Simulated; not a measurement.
# CaSi2N2: what a guessed cell relaxes into, part 2 of 3

The task: take a trial cell of CaSi2N2 to zero force and stress.

DFT PBE, scalar-relativistic, plane waves, PAW.

## Step 4: A loose first relaxation

File input.yaml:

```yaml
crystal:
  lattice:
    - [-1.86630105, 1.86630105, 4.98155174]
    - [1.86630105, -1.86630105, 4.98155174]
    - [1.86630105, 1.86630105, -4.98155174]
  atoms:
    - { symbol: Ca, position: [0.0, 0.0, 0.0] }
    - { symbol: Si, position: [0.375, 0.375, 0.0] }
    - { symbol: Si, position: [0.625, 0.625, 0.0] }
    - { symbol: "N", position: [0.75, 0.25, 0.5] }
    - { symbol: "N", position: [0.25, 0.75, 0.5] }
basis:
  ecutwfc: 420
kpoints:
  mp_grid: { grid: [6, 6, 6] }
hamiltonian:
  xc: pbe
scf:
  occupations: { method: gaussian, width: 0.1 }
  lower_state_search: "off"
output:
  forces: true
  stress: true
  eigenvalues: true
relax:
  adjacent_minimum: "off"
  f_tol: 0.04
  max_steps: 70
  cell: { stress_tol: 0.4 }
```

Run with:

```sh
> dft run input.yaml --threads 1 --pin off --max-ram 2560MiB --backend cpu --events-out ev --progress --plain --runs-dir out
```

What it wrote:

```text
Warning: RAYON_NUM_THREADS=1 ignored (pool sized by the plan → 1); use --threads N
basis.fft_grid_basis auto: the FFT boxes are laid along the combinations [[1, 0, 1], [0, 1, 1], [0, 0, 1]] of the cell's own vectors, 3.733, 3.733 and 5.638 Å long. The dense box has 25×25×40 points. Along the cell's own vectors, as sized, it would have 40×40×40, 2.56 times as many. Of the 16 symmetry operations that the crystal satisfies within crystal.symmetry.tolerance (time reversal apart; of a slab, those that keep its plane) the dense box along the cell's own vectors carries 16, and the one as laid loses 12 of those. basis.fft_grid_basis: typed keeps the cell's own vectors: state it where this run's energies or levels are differenced outside the engine with another run's, or held beside a run that keeps those vectors.
Engine: dft, x86_64-unknown-linux-gnu
Pseudopotentials: kind: paw
Pseudopotential: Ca, paw, valence charge 10, recommended cutoff 420 eV (normal), Ca.paw
Pseudopotential: Si, paw, valence charge 4, recommended cutoff 420 eV (normal), Si.paw
Pseudopotential: N, paw, valence charge 5, recommended cutoff 420 eV (normal), N.paw
Functional definition: PBE
  parameter kappa = 0.804
  parameter beta = 0.06672455060314922
  exchange = pbe_x(kappa = kappa, mu = beta*pi^2/3)
  correlation = pbe_c(beta = beta)
Crystal: 5 atoms, lattice volume = 69.405 Å³
Basis set: ecut = 420 eV, 1349 PW (Γ), FFT grids on a1+a3, a2+a3, a3, exchange–correlation on 50×50×80 points (8 copies of the dense FFT grid, shifted against one another)
Bands: 19, of which v1, the nominal top of the filled ones, is band 14 counted from 1 (13 counted from 0)
Symmetry: 16 space group operations
Space group: I4/mmm (ITA 139), of the structure as read, at distance tolerance 4.1e-5 Å
k-points: 30 of 216
Non-local potential: Ca, projectors of the file, l = 0: 3, l = 1: 2, l = 2: 2
Non-local potential: Si, projectors of the file, l = 0: 2, l = 1: 2, l = 2: 2
Non-local potential: N, projectors of the file, l = 0: 2, l = 1: 2, l = 2: 1
PAW form: soft (Blöchl's): semilocal exchange-correlation on the pseudo side does not see the compensation charge
PAW one-centre angular grid: Ca, 110 points (default); XC on 64 Gauss nodes
PAW one-centre angular grid: Si, 110 points (default); XC on 64 Gauss nodes
PAW one-centre angular grid: N, 110 points (default); XC on 64 Gauss nodes
Initial density: superposition of atomic densities (neutral atoms: chi_scale 0, normalization atom), corrected by the library's trained network
Initial wavefunctions: pseudopotential atomic-orbital guess
Functional: x = pbe(κ = 0.804, μ = 0.2195149727645171), c = pbe(β = 0.06672455060314922)
SCF iter   1: F=—  HF=-3853.173214 eV  |F-HF|=—  |Δ(HF+E_count)|=         —  Δρ=7.72e-3  dr2=9.97e-2  ethr=1.77e-3  ⟨swp⟩=7.1  Hψ=3355  notcnv=0
preconditioner: auto → Kerker (q_TF=auto, 2.345 Å⁻¹)  [metal: Δε(μ)=0.049 eV  Ē_g=11.985 eV  σ=0.100 eV  W_gap=0.27  n_scr=10 (ndim 8)  ℏωp=22.7 eV  f_vac=0.000  D(μ)=2.92/eV (n_scr^D=32)]
SCF iter   2: F=—  HF=-3853.164162 eV  |F-HF|=—  |Δ(HF+E_count)|=   9.05e-3  Δρ=3.28e-3  dr2=1.63e-2  ethr=3.56e-4  ⟨swp⟩=1.0  Hψ=810  notcnv=0
SCF iter   3: F=—  HF=-3853.161035 eV  |F-HF|=—  |Δ(HF+E_count)|=   3.13e-3  Δρ=9.16e-4  dr2=1.02e-3  ethr=5.82e-5  ⟨swp⟩=2.0  Hψ=726  notcnv=0
SCF iter   4: F=—  HF=-3853.160816 eV  |F-HF|=—  |Δ(HF+E_count)|=   2.19e-4  Δρ=1.94e-4  dr2=3.66e-5  ethr=3.63e-6  ⟨swp⟩=2.0  Hψ=785  notcnv=0
SCF iter   5: F=—  HF=-3853.160780 eV  |F-HF|=—  |Δ(HF+E_count)|=   3.61e-5  Δρ=5.79e-5  dr2=2.64e-6  ethr=1.31e-7  ⟨swp⟩=2.1  Hψ=898  notcnv=0
SCF iter   6: F=-3853.160781 eV  HF=-3853.160781 eV  |F-HF|=5.23e-9  |Δ(HF+E_count)|=   4.86e-7  Δρ=9.53e-6  dr2=8.26e-8  ethr=3.57e-10  ⟨swp⟩=4.9  Hψ=2878  notcnv=0
SCF 1 converged in 6 iterations: F = -3853.160781 eV  dr2 = 8.26e-8
relax step   1: F+E_penalty+E_count = -3853.16078077 eV  Δ(F+E_penalty+E_count) = +0.000e0 eV  max|allowed force component| = 5.003e0 eV/Å  Δτ_max = 0.0000 Å  P = -7.897 GPa  Ω = 69.405 Å³  (6 SCF iters, dr2 threshold 1.00e-7 eV, accepted)
Crystal: 5 atoms, lattice volume = 68.422 Å³
Basis set: ecut = 420 eV, 1323 PW (Γ), FFT grids on a1+a3, a2+a3, a3, exchange–correlation on 50×50×80 points (8 copies of the dense FFT grid, shifted against one another)
Initial density: handed on by an earlier stage of this run
Initial wavefunctions: those handed on with the density
iter 1 solved again at ethr=2.73e-3 eV; its pass at ethr=3.10e-3 eV (dr2=7.64e-1 eV) is discarded
SCF iter   1: F=—  HF=-3855.195462 eV  |F-HF|=—  |Δ(HF+E_count)|=         —  Δρ=2.54e-2  dr2=7.62e-1  ethr=2.73e-3  ⟨swp⟩=1.0  Hψ=3769  notcnv=0
preconditioner: auto → Kerker (q_TF=auto, 2.351 Å⁻¹)  [metal: Δε(μ)=0.046 eV  Ē_g=12.547 eV  σ=0.100 eV  W_gap=0.25  n_scr=14 (ndim 8)  ℏωp=22.9 eV  f_vac=0.000  D(μ)=1.65/eV (n_scr^D=10)]
SCF iter   2: F=—  HF=-3855.081489 eV  |F-HF|=—  |Δ(HF+E_count)|=   1.14e-1  Δρ=1.01e-2  dr2=1.53e-1  ethr=2.72e-3  ⟨swp⟩=2.2  Hψ=720  notcnv=0
SCF iter   3: F=—  HF=-3855.054864 eV  |F-HF|=—  |Δ(HF+E_count)|=   2.66e-2  Δρ=2.45e-3  dr2=7.82e-3  ethr=5.47e-4  ⟨swp⟩=2.2  Hψ=866  notcnv=0  defer=1
SCF iter   4: F=—  HF=-3855.053194 eV  |F-HF|=—  |Δ(HF+E_count)|=   1.67e-3  Δρ=3.87e-4  dr2=1.49e-4  ethr=2.79e-5  ⟨swp⟩=2.2  Hψ=836  notcnv=0  defer=1
SCF iter   5: F=—  HF=-3855.053179 eV  |F-HF|=—  |Δ(HF+E_count)|=   1.58e-5  Δρ=8.50e-5  dr2=4.19e-6  ethr=5.33e-7  ⟨swp⟩=2.5  Hψ=871  notcnv=0  defer=1
SCF iter   6: F=-3855.053180 eV  HF=-3855.053180 eV  |F-HF|=3.97e-8  |Δ(HF+E_count)|=   1.50e-6  Δρ=1.66e-5  dr2=2.06e-7  ethr=1.79e-9  ⟨swp⟩=7.5  Hψ=2880  notcnv=0
SCF 2 converged in 6 iterations: F = -3855.053180 eV  dr2 = 2.06e-7
relax step   2: F+E_penalty+E_count = -3855.05318008 eV  Δ(F+E_penalty+E_count) = -1.892e0 eV  max|allowed force component| = 3.817e0 eV/Å  Δτ_max = 0.1558 Å  P = -11.012 GPa  Ω = 68.422 Å³  energy of the carried Pulay correction = +1.556e-3 eV  (6 SCF iters, dr2 threshold 5.00e-7 eV, accepted)
Crystal: 5 atoms, lattice volume = 63.772 Å³
Basis set: ecut = 420 eV, 1267 PW (Γ), FFT grids on a1+a3, a2+a3, a3, exchange–correlation on 50×50×80 points (8 copies of the dense FFT grid, shifted against one another)
iter 1 solved again at ethr=6.86e-4 eV; its pass at ethr=3.10e-3 eV (dr2=1.92e-1 eV) is discarded
SCF iter   1: F=—  HF=-3856.535686 eV  |F-HF|=—  |Δ(HF+E_count)|=         —  Δρ=1.59e-2  dr2=1.92e-1  ethr=6.86e-4  ⟨swp⟩=1.0  Hψ=3728  notcnv=0
preconditioner: auto → Kerker (q_TF=auto, 2.379 Å⁻¹)  [metal: Δε(μ)=0.034 eV  Ē_g=13.185 eV  σ=0.100 eV  W_gap=0.18  n_scr=10 (ndim 8)  ℏωp=23.7 eV  f_vac=0.000  D(μ)=1.00/eV (n_scr^D=2)]
SCF iter   2: F=—  HF=-3856.503364 eV  |F-HF|=—  |Δ(HF+E_count)|=   3.23e-2  Δρ=6.58e-3  dr2=3.10e-2  ethr=6.85e-4  ⟨swp⟩=2.4  Hψ=917  notcnv=0
SCF iter   3: F=—  HF=-3856.499053 eV  |F-HF|=—  |Δ(HF+E_count)|=   4.31e-3  Δρ=3.04e-3  dr2=8.14e-3  ethr=1.11e-4  ⟨swp⟩=1.0  Hψ=578  notcnv=0
SCF iter   4: F=—  HF=-3856.497823 eV  |F-HF|=—  |Δ(HF+E_count)|=   1.23e-3  Δρ=5.02e-4  dr2=1.66e-4  ethr=2.91e-5  ⟨swp⟩=2.8  Hψ=912  notcnv=0
SCF iter   5: F=—  HF=-3856.497851 eV  |F-HF|=—  |Δ(HF+E_count)|=   2.82e-5  Δρ=1.14e-4  dr2=8.88e-6  ethr=5.94e-7  ⟨swp⟩=2.0  Hψ=962  notcnv=0
SCF iter   6: F=-3856.497852 eV  HF=-3856.497852 eV  |F-HF|=6.91e-8  |Δ(HF+E_count)|=   8.75e-7  Δρ=2.42e-5  dr2=4.10e-7  ethr=1.79e-9  ⟨swp⟩=4.4  Hψ=2935  notcnv=0
SCF 3 converged in 6 iterations: F = -3856.497852 eV  dr2 = 4.10e-7
relax step   3: F+E_penalty+E_count = -3856.49785210 eV  Δ(F+E_penalty+E_count) = -1.445e0 eV  max|allowed force component| = 2.557e0 eV/Å  Δτ_max = 0.1949 Å  P = -3.842 GPa  Ω = 63.772 Å³  energy of the carried Pulay correction = +9.230e-3 eV  (6 SCF iters, dr2 threshold 5.00e-7 eV, accepted)
[... from here on, the SCF cycles and remarks between the steps are left out ...]
relax step   4: F+E_penalty+E_count = -3857.09728223 eV  Δ(F+E_penalty+E_count) = -5.994e-1 eV  max|allowed force component| = 6.622e-2 eV/Å  Δτ_max = 0.1987 Å  P = +3.053 GPa  Ω = 63.041 Å³  energy of the carried Pulay correction = +1.049e-2 eV  (6 SCF iters, dr2 threshold 5.00e-7 eV, accepted)
relax step   5: F+E_penalty+E_count = -3857.34533951 eV  Δ(F+E_penalty+E_count) = -2.481e-1 eV  max|allowed force component| = 5.141e-1 eV/Å  Δτ_max = 0.0642 Å  P = +3.557 GPa  Ω = 65.114 Å³  energy of the carried Pulay correction = +6.961e-3 eV  (7 SCF iters, dr2 threshold 5.00e-7 eV, accepted)
relax step   6: F+E_penalty+E_count = -3857.51877504 eV  Δ(F+E_penalty+E_count) = -1.734e-1 eV  max|allowed force component| = 5.151e-2 eV/Å  Δτ_max = 0.0067 Å  P = +1.258 GPa  Ω = 67.725 Å³  energy of the carried Pulay correction = +2.672e-3 eV  (6 SCF iters, dr2 threshold 5.00e-7 eV, accepted)
relax step   7: F+E_penalty+E_count = -3857.59461719 eV  Δ(F+E_penalty+E_count) = -7.584e-2 eV  max|allowed force component| = 2.117e-1 eV/Å  Δτ_max = 0.0286 Å  P = +0.871 GPa  Ω = 69.741 Å³  energy of the carried Pulay correction = -5.276e-4 eV  (6 SCF iters, dr2 threshold 5.00e-7 eV, accepted)
relax step   8: F+E_penalty+E_count = -3857.62811317 eV  Δ(F+E_penalty+E_count) = -3.350e-2 eV  max|allowed force component| = 1.431e-1 eV/Å  Δτ_max = 0.0071 Å  P = +0.690 GPa  Ω = 70.584 Å³  energy of the carried Pulay correction = -1.838e-3 eV  (6 SCF iters, dr2 threshold 5.00e-7 eV, accepted)
relax step   9: F+E_penalty+E_count = -3857.62233777 eV  Δ(F+E_penalty+E_count) = +5.775e-3 eV  max|allowed force component| = 2.028e-1 eV/Å  Δτ_max = 0.0122 Å  P = -0.057 GPa  Ω = 72.019 Å³  energy of the carried Pulay correction = -4.034e-3 eV  (6 SCF iters, dr2 threshold 5.00e-7 eV, rejected (line search))
relax step  10: F+E_penalty+E_count = -3857.63483108 eV  Δ(F+E_penalty+E_count) = -6.718e-3 eV  max|allowed force component| = 1.701e-2 eV/Å  Δτ_max = 0.0016 Å  P = -0.588 GPa  Ω = 71.833 Å³  energy of the carried Pulay correction = -3.752e-3 eV  (8 SCF iters, accepted)
relax step  11: F+E_penalty+E_count = -3857.63562524 eV  Δ(F+E_penalty+E_count) = -7.942e-4 eV  max|allowed force component| = 4.586e-2 eV/Å  Δτ_max = 0.0025 Å  P = +0.212 GPa  Ω = 71.624 Å³  energy of the carried Pulay correction = -3.434e-3 eV  (5 SCF iters, dr2 threshold 5.00e-7 eV, accepted)
relax step  12: F+E_penalty+E_count = -3857.63603056 eV  Δ(F+E_penalty+E_count) = -4.053e-4 eV  max|allowed force component| = 4.544e-2 eV/Å  Δτ_max = 0.0058 Å  P = +0.080 GPa  Ω = 71.436 Å³  energy of the carried Pulay correction = -3.147e-3 eV  (5 SCF iters, dr2 threshold 1.31e-7 eV, accepted)
relax step  13: F+E_penalty+E_count = -3857.63600243 eV  Δ(F+E_penalty+E_count) = +2.812e-5 eV  max|allowed force component| = 9.955e-4 eV/Å  Δτ_max = 0.0031 Å  P = -0.008 GPa  Ω = 71.588 Å³  energy of the carried Pulay correction = -3.379e-3 eV  (5 SCF iters, dr2 threshold 1.29e-7 eV, accepted)
relax step  14: F+E_penalty+E_count = -3857.66985357 eV  Δ(F+E_penalty+E_count) = -3.385e-2 eV  max|allowed force component| = 6.974e-3 eV/Å  Δτ_max = 0.0000 Å  P = +0.522 GPa  Ω = 71.588 Å³  stress off target by 1.46e0 GPa  SCF on the basis re-selected at this cell (its energy is not comparable with the rows above)  (6 SCF iters)
relax step  15: F+E_penalty+E_count = -3857.67489248 eV  Δ(F+E_penalty+E_count) = -5.039e-3 eV  max|allowed force component| = 5.050e-2 eV/Å  Δτ_max = 0.0077 Å  P = -0.526 GPa  Ω = 73.239 Å³  energy of the carried Pulay correction = -2.786e-3 eV  (6 SCF iters, dr2 threshold 5.00e-7 eV, accepted)
relax step  16: F+E_penalty+E_count = -3857.67595562 eV  Δ(F+E_penalty+E_count) = -1.063e-3 eV  max|allowed force component| = 1.071e-2 eV/Å  Δτ_max = 0.0016 Å  P = +0.007 GPa  Ω = 73.006 Å³  energy of the carried Pulay correction = -2.304e-3 eV  (5 SCF iters, dr2 threshold 5.00e-7 eV, accepted)
iter 1 solved again at ethr=3.24e-7 eV; its pass at ethr=3.10e-3 eV (dr2=9.06e-5 eV) is discarded
SCF iter   1: F=—  HF=-3857.678669 eV  |F-HF|=—  |Δ(HF+E_count)|=         —  Δρ=1.39e-4  dr2=2.06e-6  ethr=3.24e-7  ⟨swp⟩=3.0  Hψ=5075  notcnv=0
preconditioner: auto → Kerker (q_TF=auto, 2.326 Å⁻¹)  [metal: Δε(μ)=0.106 eV  Ē_g=9.439 eV  σ=0.100 eV  W_gap=0.50  n_scr=12 (ndim 8)  ℏωp=19.4 eV  f_vac=0.000  D(μ)=1.14/eV (n_scr^D=2)]
SCF iter   2: F=—  HF=-3857.678910 eV  |F-HF|=—  |Δ(HF+E_count)|=   2.40e-4  Δρ=7.13e-5  dr2=4.39e-7  ethr=7.37e-9  ⟨swp⟩=2.0  Hψ=872  notcnv=0
SCF iter   3: F=—  HF=-3857.678913 eV  |F-HF|=—  |Δ(HF+E_count)|=   2.94e-6  Δρ=1.47e-5  dr2=3.43e-8  ethr=1.57e-9  ⟨swp⟩=2.0  Hψ=869  notcnv=0
SCF iter   4: F=—  HF=-3857.678913 eV  |F-HF|=—  |Δ(HF+E_count)|=   1.25e-7  Δρ=2.01e-6  dr2=5.88e-9  ethr=1.22e-10  ⟨swp⟩=2.0  Hψ=872  notcnv=0
SCF iter   5: F=-3857.678913 eV  HF=-3857.678913 eV  |F-HF|=2.91e-11  |Δ(HF+E_count)|=  6.08e-10  Δρ=4.61e-7  dr2=1.95e-10  ethr=1.14e-11  ⟨swp⟩=4.5  Hψ=2138  notcnv=0
SCF 17 converged in 5 iterations: F = -3857.678913 eV  dr2 = 1.95e-10
relax step  17: F+E_penalty+E_count = -3857.67891266 eV  Δ(F+E_penalty+E_count) = -2.957e-3 eV  max|allowed force component| = 1.038e-2 eV/Å  Δτ_max = 0.0000 Å  P = +0.024 GPa  Ω = 73.006 Å³  stress off target by 1.37e-1 GPa  SCF on the basis re-selected at this cell (its energy is not comparable with the rows above)  (5 SCF iters)
basis re-selected at this cell: Δ(F+E_penalty+E_count) = -2.957e-3 eV, ΔP = +0.018 GPa vs the last step (what re-selecting the basis moved, of the pressure what is left beyond the Pulay correction that the steps carried, after the strain that the cell walked since its last selection, with what the two solves' SCF thresholds leave and, on support functions, any second-order correction that the steps lacked; it is no measure of the basis error at this ecutwfc). This SCF's stress stands 1.37e-1 GPa from its target on what of the cell is left free (relax.cell.stress_tol is 4.00e-1 GPa) and its largest allowed force component is 1.04e-2 eV/Å (relax.f_tol is 4.00e-2 eV/Å): within both
SCF converged after 5 iterations
Free energy (F): -3857.678913 eV
Harris-Foulkes:  -3857.678913 eV  (|F-HF|=2.91e-11)
Internal energy: -3857.673229 eV  (E = F + TS)
E sigma→0 (E₀):  -3857.676071 eV
Entropy (-TS):   -0.005683 eV (-1.137 meV/atom)
Fermi energy:    9.646615 eV
--- Per-component energies (eV) ---
  E_band       = -106.697394
  E_kinetic    = 632.295883
  E_local      = -1307.949771  (includes V_loc(G=0)·N_el)
  E_nonlocal   = 203.423176
  E_hartree    = 447.641107
  E_xc         = -371.214479
  E_vxc        = -422.265732  (∫ρ·V_xc dr)
  E_paw        = -2138.076103  (= ΣΔE_a)
  E_vpaw       = -107.483532  (= ΣTr[D̂ρ^β])
  E_aug_tail   = 0.000198  (compensation charges beyond the density's cutoff)
  E_ewald      = -1323.793241
  E_smearing   = -0.005683  (= −TS)
  E_closure    = 0.000000  (closes the sum)
  Σ components = -3857.678913   (vs F -3857.678913, Δ=0.00e0)
--- Forces (eV/Å), atoms counted from 1 ---
  atom   1  Ca     0.00000000     0.00000000    -0.00000000
  atom   2  Si     0.00000000     0.00000000     0.01037563
  atom   3  Si     0.00000000     0.00000000    -0.01037563
  atom   4  N      0.00000000    -0.00000000     0.00000000
  atom   5  N      0.00000000     0.00000000     0.00000000
  max |Σ_I F_I| component: 2.69e-17 eV/Å
--- Stress (GPa, compression-positive) ---
       -0.031831      -0.000000       0.000000
       -0.000000      -0.031831       0.000000
        0.000000      -0.000000       0.136852
  P = ⅓ Tr σ = 0.0244 GPa (0.244 kbar)
--- Band table (eV; the first three rows and the last of 30) ---
  k-point 0: bands = ["-32.8228", "-13.8635", "-13.7202", "-13.7202", "-9.7371", "-4.3829", "0.7797", "1.1047", "1.1047", "4.5863", "6.4667", "6.7382", "6.7382", "8.6592", "10.6683", "10.9198", "11.1666", "12.4490", "12.4490"]
  k-point 1: bands = ["-32.8146", "-13.8507", "-13.7685", "-13.7634", "-9.2437", "-5.2571", "-0.0651", "1.5863", "2.7980", "3.8888", "5.5234", "5.6428", "7.1372", "10.1176", "10.7743", "10.8894", "10.9925", "11.6932", "11.8173"]
  k-point 2: bands = ["-32.7982", "-13.8544", "-13.8490", "-13.8262", "-7.9109", "-6.3901", "-1.2513", "0.2499", "2.9206", "4.6098", "6.0595", "6.3088", "7.7548", "9.3085", "9.8851", "10.7820", "11.8541", "11.9758", "12.0065"]
  k-point 29: bands = ["-32.8228", "-13.8747", "-13.7203", "-13.7203", "-9.6989", "-4.3846", "0.3494", "1.1145", "1.1145", "6.5782", "6.7406", "6.7406", "6.8639", "7.3061", "8.5557", "10.3654", "11.6293", "11.6293", "12.5256"]
--- Relaxed structure (15 steps of the walk, 14 accepted, 2 SCFs on fresh bases) ---
  F+E_penalty+E_count = -3857.67891266 eV   max|allowed force component| = 1.038e-2 eV/Å   (the final SCF, on the basis selected at the relaxed cell)
  cell:  # Å, volume = 73.0061 Å³
    - [-1.7684576723552627, 1.7684576723552627, 5.835925516012479]
    - [1.7684576723552627, -1.7684576723552627, 5.835925516012479]
    - [1.7684576723552627, 1.7684576723552627, -5.835925516012479]
  atoms:
    - { symbol: Ca, position: [-8.183394213919171e-19, -8.18339421391917e-19, -6.207826074847073e-35] }
    - { symbol: Si, position: [0.3098220069803354, 0.3098220069803354, -6.160614602789721e-35] }
    - { symbol: Si, position: [0.6901779930196648, 0.6901779930196648, -2.3079061468352487e-34] }
    - { symbol: N, position: [0.7500000000000001, 0.24999999999999997, 0.5000000000000001] }
    - { symbol: N, position: [0.24999999999999997, 0.7500000000000001, 0.5000000000000001] }
```

Run time: 1.7 min. Hardware: 1 thread of Intel Xeon at 2.50GHz (Skylake/Cascade Lake), shared host; peak memory 0.38 GiB.

Relaxation path:

```
step  energy from step 1 (eV/cell)  largest force component (eV/Å)  pressure (GPa)  volume (Å³)
   1                        0.0000                          5.0032           -7.90        69.40
   2                       -1.8924                          3.8167          -11.01        68.42
   3                       -3.3371                          2.5573           -3.84        63.77
   4                       -3.9365                          0.0662            3.05        63.04
   5                       -4.1846                          0.5141            3.56        65.11
   6                       -4.3580                          0.0515            1.26        67.73
   7                       -4.4338                          0.2117            0.87        69.74
   8                       -4.4673                          0.1431            0.69        70.58
   9                       -4.4616                          0.2028           -0.06        72.02
  10                       -4.4740                          0.0170           -0.59        71.83
  11                       -4.4748                          0.0459            0.21        71.62
  12                       -4.4752                          0.0454            0.08        71.44
  13                       -4.4752                          0.0010           -0.01        71.59
  14                       -4.5091                          0.0070            0.52        71.59
  15                       -4.5141                          0.0505           -0.53        73.24
  16                       -4.5152                          0.0107            0.01        73.01
  17                       -4.5181                          0.0104            0.02        73.01
```

Step 1 is the start. Steps 14, 17 each repeat the geometry before them on a plane-wave basis chosen anew, so the energy can jump there without any move. Step 9 was tried and not accepted.

Lengths and angles in the start's conventional setting:

|  | before | after | change |
| --- | --- | --- | --- |
| a (Å) | 3.733 | 3.537 | -5.2 % |
| b (Å) | 3.733 | 3.537 | -5.2 % |
| c (Å) | 9.963 | 11.672 | +17.2 % |
| volume (Å³/atom) | 13.88 | 14.60 | +5.2 % |
| shortest distance (Å) | 2.244 | 1.901 | -15.3 % |
| space group (0.01 Å) | I4/mmm | I4/mmm | same |

Forces and stress were held to the start's 16 operations: a distortion of lower symmetry was not tested.

## Step 5: Spin check on a coarse mesh

File input.yaml:

```yaml
crystal:
  lattice:
    - [-1.7684576724, 1.7684576724, 5.835925516]
    - [1.7684576724, -1.7684576724, 5.835925516]
    - [1.7684576724, 1.7684576724, -5.835925516]
  atoms:
    - { symbol: Ca, position: [0.0, 0.0, 0.0] }
    - { symbol: Si, position: [0.309822007, 0.309822007, 0.0] }
    - { symbol: Si, position: [0.690177993, 0.690177993, 0.0] }
    - { symbol: "N", position: [0.75, 0.25, 0.5], spin: 1.0 }
    - { symbol: "N", position: [0.25, 0.75, 0.5], spin: 1.0 }
basis:
  ecutwfc: 420
kpoints:
  mp_grid: { grid: [6, 6, 6] }
hamiltonian:
  xc: pbe
scf:
  occupations: { method: gaussian, width: 0.1 }
  lower_state_search: "off"
output:
  forces: true
  stress: true
  eigenvalues: true
  populations: true
magnetization:
  spin_polarized: true
```

Run with:

```sh
> dft run input.yaml --threads 1 --pin off --max-ram 2560MiB --backend cpu --events-out ev --progress --plain --runs-dir out
```

What it wrote, shortened:

```text
[...]
SCF converged after 15 iterations
Magnetization: 0.0000 μB (14.0000 up, 14.0000 down)
Absolute magnetization: 0.0000 μB (∫|ρ↑−ρ↓|, with the PAW one-centre terms)
Spin contamination: 0.0000 ħ² per cell (⟨S²⟩ above its minimum at these occupations)
[...]
--- Löwdin populations: 5 sites ---
  site symbol       q [e]    m [muB]
     0     Ca      8.4828     0.0000
     1     Si      3.5311     0.0000
     2     Si      3.5311     0.0000
     3      N      5.8909    -0.0000
     4      N      5.8909    -0.0000
  spilling = 0.024039 (of n_electrons = 28.000000)
```

It took 17 s on 1 thread of Intel Xeon at 2.50GHz (Skylake/Cascade Lake), shared host; peak memory 0.4 GiB.

Per atom:

| atom | Löwdin electrons |
| --- | --- |
| Ca1 | 8.48 |
| Si2 | 3.53 |
| Si3 | 3.53 |
| N4 | 5.89 |
| N5 | 5.89 |

The Löwdin counts miss 0.67 of the 28 electrons, which the atomic orbitals do not span, so they are no charges.

The same cell is solved with trial moments on N. The largest site moment that stays is 0.00 μB and the cell's total 0.00 μB. The workflow keeps spin only above 0.25 μB on a site, so the next run goes without spin.

(Continued in part 3 of 3.)
